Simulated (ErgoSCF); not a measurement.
# GeH2 (SMILES [GeH2]) at 6 levels

Aim: a comparison of 6 runs (HF/STO-3G, HF/6-31G*, HF/def2-SVP, B3LYP/6-31G*, B3LYP/6-31G**, PBE0/def2-SVP) of GeH2. 

The calculation is run with ErgoSCF 3.8.

## 1. Starting point

The species is GeH2 (3 atoms), meant as a singlet with charge 0. As SMILES, `[GeH2]`. The coordinates come from a PBE0-D4/def2-TZVP relaxation.

Bond lengths: Ge1–H2 1.595 Å, Ge1–H3 1.594 Å. Angles: H2–Ge1–H3 90.6°.

## 2. A single-point energy at HF/STO-3G (run 1)

The input, ergo.in:

```
set_nthreads(1)
scf.use_diagonalization = 1
tmpdir = "."
scf.output_mulliken_pop = 1
basis = "STO-3G"
scf.max_number_of_iterations = 120
molecule_inline Angstrom
Ge    -0.570100     0.405100    -0.263700
H      0.783000     0.743600     0.509000
H     -0.212900    -1.148700    -0.245300
EOF
run "HF"
```

The basis set STO-3G is read from a file made from the Basis Set Exchange's data (not shown).

Run with:

```
$ ergo ergo.in
```

The log of the run:

```text
[...]
INSC SCF_general constructor, number of basis functions: 20
[...]
INSC Energy   1 =      -2005.04863274088
[...]
INDE E_LUMO =          0.17266606233
[...]
INSC Energy  10 =      -2052.82097804346  ( diff      0.000000000000455 )
[...]
RESC CONVERGED after  10 iterations.
RESC FINAL ENERGY:      -2052.82097804346
[...]
INSC SCF: dipole_moment_x [atomic units] =       0.09537047
INSC SCF: dipole_moment_y [atomic units] =      -0.06782680
INSC SCF: dipole_moment_z [atomic units] =       0.04410702
[...]
```

Wall time 1.2 s (1 thread of Arm Neoverse V1, shared host); peak memory 0.26 GiB.

## 3. A single-point energy at HF/6-31G(d) (spherical functions) (run 2)

The input, ergo.in:

```
set_nthreads(1)
molecule_inline
Ge -1.07733286 0.76552805 -0.49832078
H  1.47965556 1.40520035 0.96187060
H  -0.40232269 -2.17072840 -0.46354982
EOF
scf.output_mulliken_pop = 1
scf.max_number_of_iterations = 120
tmpdir = "."
basis = "6-31G*"
scf.use_diagonalization = 1
run "HF"
```

The basis set 6-31G* is read from a file made from the Basis Set Exchange's data (not shown).

Run with:

```
$ ergo < ergo.in
```

The log of the run:

```text
[...]
INSC SCF_general constructor, number of basis functions: 36
[...]
INSC Energy   1 =      -1343.13977007083
[...]
INDE E_LUMO =          0.00339626050
[...]
INSC Energy  15 =      -2076.18322636630  ( diff     -0.000000000032287 )
[...]
RESC CONVERGED after  15 iterations.
RESC FINAL ENERGY:      -2076.18322636630
[...]
INSC SCF: dipole_moment_x [atomic units] =       0.06132118
INSC SCF: dipole_moment_y [atomic units] =      -0.04368125
INSC SCF: dipole_moment_z [atomic units] =       0.02835196
[...]
```

Run time: 5.7 s. Hardware: 1 thread of Arm Neoverse V1, shared host; peak memory 0.26 GiB.

Run 3 isn't shown in full; the table further down has it.

## 4. A single-point energy at B3LYP/6-31G(d) (spherical functions) (run 4)

The input, job.ego:

```
set_nthreads("env")
scf.max_number_of_iterations = 120
XC.sparse_mode = 0
XC.angint = 41
scf.use_diagonalization = 1
basis = "6-31G*"
scf.output_mulliken_pop = 1
XC.radint = 1e-11
tmpdir = "."
molecule_inline Angstrom
Ge    -0.570100     0.405100    -0.263700
H      0.783000     0.743600     0.509000
H     -0.212900    -1.148700    -0.245300
EOF
run "B3LYP-G"
```

The basis set 6-31G* is read from a file made from the Basis Set Exchange's data (not shown).

Run with:

```
$ ergo job.ego
```

The log of the run:

```text
[...]
INDF Weighted mixed functional:
[...]
INSC Energy   1 =      -1354.02376956888
[...]
INDE E_LUMO =         -0.12033251565
[...]
INSC Energy  15 =      -2077.90959380280  ( diff      0.000000000005912 )
[...]
RESC CONVERGED after  15 iterations.
RESC FINAL ENERGY:      -2077.90959380280
[...]
INSC SCF: dipole_moment_x [atomic units] =       0.04030302
INSC SCF: dipole_moment_y [atomic units] =      -0.02873141
INSC SCF: dipole_moment_z [atomic units] =       0.01863168
[...]
```

Wall time 6.6 s (1 thread of Arm Neoverse V1, shared host); peak memory 0.26 GiB.

Run 5 isn't shown in full; the table further down has it.

## 5. The energy at PBE0/def2-SVP (run 6)

The input, ergo.in:

```
set_nthreads(1)
molecule_inline Angstrom
Ge      -0.570100       0.405100      -0.263700
H        0.783000       0.743600       0.509000
H       -0.212900      -1.148700      -0.245300
EOF
tmpdir = "."
scf.max_number_of_iterations = 120
scf.use_diagonalization = 1
XC.angint = 41
scf.output_mulliken_pop = 1
XC.sparse_mode = 0
XC.radint = 1e-11
basis = "def2-SVP"
run "PBE0"
```

The basis set def2-SVP is read from a file made from the Basis Set Exchange's data (not shown).

Run with:

```
$ ergo ergo.in
```

The log of the run:

```text
[...]
INDF Weighted mixed functional:
[...]
INSC Energy   1 =      -1208.21873453705
[...]
INDE E_LUMO =         -0.11096919562
[...]
INSC Energy  15 =      -2077.61326197307  ( diff     -0.000000000003183 )
[...]
RESC CONVERGED after  15 iterations.
RESC FINAL ENERGY:      -2077.61326197307
[...]
INSC SCF: dipole_moment_x [atomic units] =       0.00506585
INSC SCF: dipole_moment_y [atomic units] =      -0.00368711
INSC SCF: dipole_moment_z [atomic units] =       0.00233333
[...]
```

Wall time 7.5 s (1 thread of Arm Neoverse V1, shared host); peak memory 0.26 GiB.

## 6. The series

| run | level | integration grid | radint | angular grid order | energy (Eh) | dipole moment (D) | wall time |
| --- | --- | --- | --- | --- | --- | --- | --- |
| 1 | HF/STO-3G | – | – | – | -2052.820978 | 0.32 | 1.2 s |
| 2 | HF/6-31G* (spherical functions) | – | – | – | -2076.183226 | 0.20 | 5.7 s |
| 3 | HF/def2-SVP | – | – | – | -2076.211534 | 0.04 | 6.6 s |
| 4 | B3LYP/6-31G* (spherical functions) | Turbo | 1e-11 | 41 | -2077.909594 | 0.13 | 6.6 s |
| 5 | B3LYP/6-31G** (spherical functions) | Turbo | 1e-11 | 41 | -2077.911694 | 0.15 | 8.4 s |
| 6 | PBE0/def2-SVP | Turbo | 1e-11 | 41 | -2077.613262 | 0.02 | 7.5 s |

## 7. What came out

| quantity | value |
| --- | --- |
| run 6: total energy | -2077.61326 Eh |
| run 6: dipole moment | 0.02 D |

In words: The dipole moment runs from 0.02 D (PBE0/def2-SVP) to 0.32 D (HF/STO-3G). The two ends differ in method and basis. Totals of different functionals can't be ranked against each other. In run 1 the basis is minimal, so dipoles, gaps and forces are rough. All runs together took 36 s, the longest 8.4 s.
